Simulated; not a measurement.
# Re2Ru (element-swapped structure): how the settings move a single-point run

Aim: see which settings change the result for Re2Ru (element-swapped structure), by how much, and at what cost.

Computed with an electronic-structure code (reference: DFT PBE, plane waves, PAW, scalar-relativistic, no spin polarisation, unless a step's input says otherwise).

1 further run of the same task is left out (it didn't finish).

## (1) The system as given

It takes space group Pnnm (No. 58, orthorhombic). The conventional cell has a = 5.076 Å, b = 5.724 Å, c = 2.739 Å, α = 90.00°, β = 90.00°, γ = 90.00°. Ru (site symmetry 2/m) has 6 Re at 2.25 to 2.27 Å as nearest neighbours. Around Re (site symmetry m) lie 3 Ru at 2.25 to 2.27 Å and 1 Re at 2.44 Å.

Coordinates:

```cif
data_structure
_symmetry_space_group_name_H-M 'P 1'
_symmetry_Int_Tables_number 1
_cell_length_a 5.0757
_cell_length_b 5.7236
_cell_length_c 2.7390
_cell_angle_alpha 90.000
_cell_angle_beta 90.000
_cell_angle_gamma 90.000
_cell_volume 79.57
loop_
_atom_site_label
_atom_site_type_symbol
_atom_site_fract_x
_atom_site_fract_y
_atom_site_fract_z
_atom_site_occupancy
Ru1 Ru 0.00000 0.00000 0.00000 1
Ru2 Ru 0.50000 0.50000 0.50000 1
Re1 Re 0.18045 0.35889 0.00000 1
Re2 Re 0.81955 0.64111 0.00000 1
Re3 Re 0.68045 0.14111 0.50000 1
Re4 Re 0.31955 0.85889 0.50000 1
```

## (2) Baseline

Input file input.yaml:

```yaml
crystal:
  lattice:
    - [5.075729, 0.0, 0.0]
    - [0.0, 5.723648, 0.0]
    - [0.0, 0.0, 2.739036]
  atoms:
    - { symbol: Ru, position: [0.0, 0.0, 0.0] }
    - { symbol: Ru, position: [0.5, 0.5, 0.5] }
    - { symbol: Re, position: [0.18045, 0.35889, 0.0] }
    - { symbol: Re, position: [0.81955, 0.64111, 0.0] }
    - { symbol: Re, position: [0.68045, 0.14111, 0.5] }
    - { symbol: Re, position: [0.31955, 0.85889, 0.5] }
  symmetry: { tolerance: 0.0003 }
kpoints:
  mp_grid: { grid: [4, 3, 7], shift: [0, 0, 0] }
magnetization:
  spin_polarized: false
scf:
  occupations: { method: fermi_dirac, width: 0.0647 }
hamiltonian:
  pseudopotentials: { kind: paw }
  xc: pbe
basis:
  ecutwfc: 420
output:
  forces: true
  stress: true
  eigenvalues: true
  write_density: true
  write_potential: true
  elf: true
  volumetric_format: npy
```

The run is started by

```console
$ dft run input.yaml --threads 1 --pin off --max-ram 2560MiB --backend cpu --events-out ev --progress --plain --runs-dir out
```

The program printed, shortened:

```text
Warning: RAYON_NUM_THREADS=1 ignored (pool sized by the plan → 1); use --threads N
[...]
Pseudopotentials: kind: paw
Pseudopotential: Ru, paw, valence charge 16, recommended cutoff 420 eV (normal), Ru.paw
Pseudopotential: Re, paw, valence charge 15, recommended cutoff 420 eV (normal), Re.paw
Functional definition: PBE
[...]
Crystal: 6 atoms, lattice volume = 79.574 Å³
Basis set: ecut = 420 eV, 1587 PW (Γ), exchange–correlation on 72×80×40 points (8 copies of the dense FFT grid, shifted against one another)
Bands: 56, of which v1, the nominal top of the filled ones, is band 46 counted from 1 (45 counted from 0)
Symmetry: 8 space group operations
Space group: Pnnm (ITA 58), of the structure as read, at distance tolerance 1.3e-3 Å
k-points: 24 of 84
[...]
SCF iter   1: F=—  HF=-55215.238078 eV  |F-HF|=—  |Δ(HF+E_count)|=         —  Δρ=2.33e-2  dr2=6.80e-1  ethr=1.77e-3  ⟨swp⟩=6.0  Hψ=4642  notcnv=0  defer=3
[...]
SCF iter   7: F=-55215.101034 eV  HF=-55215.101034 eV  |F-HF|=2.07e-9  |Δ(HF+E_count)|=   4.29e-8  Δρ=3.39e-6  dr2=7.54e-9  ethr=1.09e-10  ⟨swp⟩=10.7  Hψ=8632  notcnv=0
[...]
SCF converged after 7 iterations
Free energy (F): -55215.101034 eV
[...]
E sigma→0 (E₀):  -55215.064872 eV
Entropy (-TS):   -0.072323 eV (-12.054 meV/atom)
Fermi energy:    26.783150 eV
[...]
--- Forces (eV/Å), atoms counted from 1 ---
  atom   1  Ru     0.00000000     0.00000000    -0.00000000
  atom   2  Ru    -0.00000000     0.00000000    -0.00000000
  atom   3  Re    -4.31391722     0.44594850     0.00000000
  atom   4  Re     4.31391722    -0.44594850    -0.00000000
  atom   5  Re    -4.31391722    -0.44594850     0.00000000
  atom   6  Re     4.31391722     0.44594850    -0.00000000
[...]
--- Stress (GPa, compression-positive) ---
      130.984895       0.000000       0.000000
        0.000000     115.522800      -0.000000
        0.000000      -0.000000      91.094033
  P = ⅓ Tr σ = 112.5339 GPa (1125.339 kbar)
--- Band table (eV; the first three rows and the last of 24) ---
[...]
```

Wall time 16 s (1 thread of Arm Neoverse N1, shared host); peak memory 0.39 GiB.

## (3) Changing settings: preconditioner local_kerker, ecutrho_ratio 6

Changes to input.yaml since step 2:

```diff
@@ -19,2 +19,3 @@
   occupations: { method: fermi_dirac, width: 0.0647 }
+  mixing: { preconditioner: local_kerker }
 hamiltonian:
@@ -24,2 +25,3 @@
   ecutwfc: 420
+  ecutrho_ratio: 6
 output:
```

The run is started by

```console
$ dft run input.yaml --threads 1 --pin off --max-ram 2560MiB --backend cpu --events-out ev --progress --plain --runs-dir out
```

The program printed, shortened:

```text
Warning: RAYON_NUM_THREADS=1 ignored (pool sized by the plan → 1); use --threads N
[...]
[... 4 set-up lines as earlier in the session ...]
[...]
Crystal: 6 atoms, lattice volume = 79.574 Å³
Basis set: ecut = 420 eV, 1587 PW (Γ), exchange–correlation on 90×96×48 points (8 copies of the dense FFT grid, shifted against one another)
Bands: 56, of which v1, the nominal top of the filled ones, is band 46 counted from 1 (45 counted from 0)
[... 2 set-up lines as earlier in the session ...]
k-points: 24 of 84
[...]
SCF iter   1: F=—  HF=-55215.238124 eV  |F-HF|=—  |Δ(HF+E_count)|=         —  Δρ=2.33e-2  dr2=6.80e-1  ethr=1.77e-3  ⟨swp⟩=6.0  Hψ=4642  notcnv=0  defer=3
[...]
SCF iter   7: F=-55215.101024 eV  HF=-55215.101024 eV  |F-HF|=5.09e-11  |Δ(HF+E_count)|=   4.08e-8  Δρ=1.68e-6  dr2=8.03e-10  ethr=1.09e-10  ⟨swp⟩=11.2  Hψ=9086  notcnv=0
[...]
SCF converged after 7 iterations
Free energy (F): -55215.101024 eV
[...]
E sigma→0 (E₀):  -55215.064862 eV
Entropy (-TS):   -0.072323 eV (-12.054 meV/atom)
Fermi energy:    26.783151 eV
[...]
--- Forces (eV/Å), atoms counted from 1 ---
  atom   1  Ru    -0.00000000    -0.00000000    -0.00000000
  atom   2  Ru    -0.00000000     0.00000000    -0.00000000
  atom   3  Re    -4.31391138     0.44593317     0.00000000
  atom   4  Re     4.31391138    -0.44593317    -0.00000000
  atom   5  Re    -4.31391138    -0.44593317     0.00000000
  atom   6  Re     4.31391138     0.44593317    -0.00000000
[...]
--- Stress (GPa, compression-positive) ---
      130.984990       0.000000       0.000000
        0.000000     115.522754      -0.000000
        0.000000      -0.000000      91.094005
  P = ⅓ Tr σ = 112.5339 GPa (1125.339 kbar)
--- Band table (eV; the first three rows and the last of 24) ---
[...]
```

Run time: 16 s. Hardware: 1 thread of Arm Neoverse N1, shared host; peak memory 0.4 GiB.

Changing the mixing and numerical grids hardly moves the energy: 0.0 meV/atom.

## (4) Variant: occupations.method tetrahedron_uncorrected, width left out

Changes to input.yaml since step 2:

```diff
@@ -18,3 +18,3 @@
 scf:
-  occupations: { method: fermi_dirac, width: 0.0647 }
+  occupations: { method: tetrahedron_uncorrected }
 hamiltonian:
@@ -28,5 +28 @@
   eigenvalues: true
-  write_density: true
-  write_potential: true
-  elf: true
-  volumetric_format: npy
```

The run is started by

```console
$ dft run input.yaml --threads 1 --pin off --max-ram 2560MiB --backend cpu --events-out ev --progress --plain --runs-dir out
```

The program printed, shortened:

```text
Warning: RAYON_NUM_THREADS=1 ignored (pool sized by the plan → 1); use --threads N
band count auto-derived: 57 (N_el = 92.0; filled up to band 46; 56 by the electrons, moments and atoms)
[...]
[... 4 set-up lines as earlier in the session ...]
[...]
Crystal: 6 atoms, lattice volume = 79.574 Å³
Basis set: ecut = 420 eV, 1587 PW (Γ), exchange–correlation on 72×80×40 points (8 copies of the dense FFT grid, shifted against one another)
Bands: 57, of which v1, the nominal top of the filled ones, is band 46 counted from 1 (45 counted from 0)
[... 2 set-up lines as earlier in the session ...]
k-points: 24 of 84
[...]
SCF iter   7: F=-55214.966286 eV  HF=-55214.966286 eV  |F-HF|=3.65e-8  |Δ(HF+E_count)|=   2.11e-7  Δρ=1.02e-5  dr2=7.65e-8  ethr=1.09e-10  ⟨swp⟩=7.8  Hψ=5330  notcnv=0
[...]
SCF converged after 7 iterations
Free energy (F): -55214.966286 eV
[...]
E sigma→0 (E₀):  -55214.966286 eV
Entropy (-TS):   -0.013672 eV (-2.279 meV/atom)
Fermi energy:    26.772404 eV
[...]
--- Forces (eV/Å), atoms counted from 1 ---
  atom   1  Ru     0.00000000     0.00000000    -0.00000000
  atom   2  Ru     0.00000000     0.00000000    -0.00000000
  atom   3  Re    -4.39340139     0.49178382    -0.00000000
  atom   4  Re     4.39340139    -0.49178382     0.00000000
  atom   5  Re    -4.39340139    -0.49178382     0.00000000
  atom   6  Re     4.39340139     0.49178382    -0.00000000
[...]
--- Stress (GPa, compression-positive) ---
      130.987930       0.000000       0.000000
        0.000000     115.884885      -0.000000
        0.000000      -0.000000      91.295950
  P = ⅓ Tr σ = 112.7229 GPa (1127.229 kbar)
--- Band table (eV; the first three rows and the last of 24) ---
[...]
```

It took 11 s on 1 thread of Arm Neoverse N1, shared host; peak memory 0.38 GiB.

Changing the smearing moves the energy by +16.4 meV/atom (σ→0 values), and the largest force goes from 4.34 to 4.42 eV/Å.

## (5) Variant: scf.algorithm direct_min, xc pbesol

Changes to input.yaml since step 2:

```diff
@@ -19,5 +19,6 @@
   occupations: { method: fermi_dirac, width: 0.0647 }
+  algorithm: direct_min
 hamiltonian:
   pseudopotentials: { kind: paw }
-  xc: pbe
+  xc: pbesol
 basis:
@@ -28,5 +29 @@
   eigenvalues: true
-  write_density: true
-  write_potential: true
-  elf: true
-  volumetric_format: npy
```

The run is started by

```console
$ dft run input.yaml --threads 1 --pin off --max-ram 2560MiB --backend cpu --events-out ev --progress --plain --runs-dir out
```

The program printed, shortened:

```text
Warning: RAYON_NUM_THREADS=1 ignored (pool sized by the plan → 1); use --threads N
[...]
[... 3 set-up lines as earlier in the session ...]
Functional definition: PBEsol
[...]
Crystal: 6 atoms, lattice volume = 79.574 Å³
Basis set: ecut = 420 eV, 1587 PW (Γ), exchange–correlation on 72×80×40 points (8 copies of the dense FFT grid, shifted against one another)
Bands: 56, of which v1, the nominal top of the filled ones, is band 46 counted from 1 (45 counted from 0)
[... 2 set-up lines as earlier in the session ...]
k-points: 24 of 84
[...]
SCF iter   1: F=—  HF=-54568.452349 eV  |F-HF|=—  |Δ(HF+E_count)|=         —  Δρ=2.87e-2  dr2=1.05e0  ethr=1.77e-3  ⟨swp⟩=5.4  Hψ=5276  notcnv=0
[...]
SCF converged after 7 iterations
Stability not checked: this state was not tested for a lower state beside it, because a direct minimisation reached the state, and no test of it is asked (direct_minimisation; see scf.lower_state_search)
Free energy (F): -54568.264800 eV
[...]
E sigma→0 (E₀):  -54568.228834 eV
Entropy (-TS):   -0.071931 eV (-11.989 meV/atom)
Fermi energy:    26.602271 eV
[...]
--- Forces (eV/Å), atoms counted from 1 ---
  atom   1  Ru     0.00000000     0.00000000     0.00000000
  atom   2  Ru     0.00000000    -0.00000000    -0.00000000
  atom   3  Re    -4.17835451     0.46188781     0.00000000
  atom   4  Re     4.17835451    -0.46188781     0.00000000
  atom   5  Re    -4.17835451    -0.46188781     0.00000000
  atom   6  Re     4.17835451     0.46188781    -0.00000000
[...]
--- Stress (GPa, compression-positive) ---
      118.328822       0.000000       0.000000
        0.000000     103.323542      -0.000000
        0.000000      -0.000000      79.522682
  P = ⅓ Tr σ = 100.3917 GPa (1003.917 kbar)
--- Band table (eV; the first three rows and the last of 24) ---
[...]
```

Wall time 70 s (1 thread of Arm Neoverse N1, shared host); peak memory 0.6 GiB.

Total energies don't compare across a change of functional; the pressure goes from 112.5 to 100.4 GPa and the largest force goes from 4.34 to 4.20 eV/Å. At this fixed cell a lower pressure means that this functional prefers a smaller volume than the reference.

## (6) Side by side

| run | ending | energy change | pressure (GPa) | gap (eV) | force (eV/Å) | cycles | time |
| --- | --- | --- | --- | --- | --- | --- | --- |
| reference | converged | 0 | 112.5 | 0.00 | 4.34 | 7 | 16 s |
| 1: preconditioner local_kerker, ecutrho_ratio 6 | converged | 0.0 meV/atom | 112.5 | 0.00 | 4.34 | 7 | 16 s |
| 2: occupations.method tetrahedron_uncorrected, width left out | converged | +16.4 meV/atom (σ→0) | 112.7 | 0.00 | 4.42 | 7 | 11 s |
| 3: scf.algorithm direct_min, xc pbesol | converged | not comparable | 100.4 | 0.00 | 4.20 | 7 | 70 s |

Times don't compare one to one where runs were asked for different outputs or read a saved state (see the inputs); cycles may leave out searches for a lower state.

Residual by cycle in the longest SCF loop of each run; runs are numbered as in the table. The quantity is the density residual dr2, in eV.

| cycle | reference | run 1 | run 2 | run 3 |
| --- | --- | --- | --- | --- |
| 1 | 0.68 | 0.68 | 0.578 | 1.05 |
| 2 | 0.21 | 0.0828 | 0.058 | 0.325 |
| 3 | 0.00351 | 0.0143 | 0.0185 | 0.0146 |
| 4 | 1.5e-4 | 4.6e-4 | 3.3e-4 | 3.6e-4 |
| 5 | 5.2e-6 | 1.8e-5 | 5.7e-5 | 1.2e-6 |
| 6 | 4.7e-7 | 3.9e-7 | 1.3e-6 | 4.3e-8 |
| 7 | 7.5e-9 | 8.0e-10 | 7.7e-8 | 4.6e-9 |

The pressure spans 100.4 to 112.7 GPa over the reference and the converged variants. The structure is not at rest: the sound run finds 113 GPa, so these are no properties of the relaxed crystal. 

Caveats on the reference run: it is run without spin, though an odd electron count or open d shells could carry moments; its mesh is coarse for a cell with so small a gap or none; the structure is made up and not relaxed.
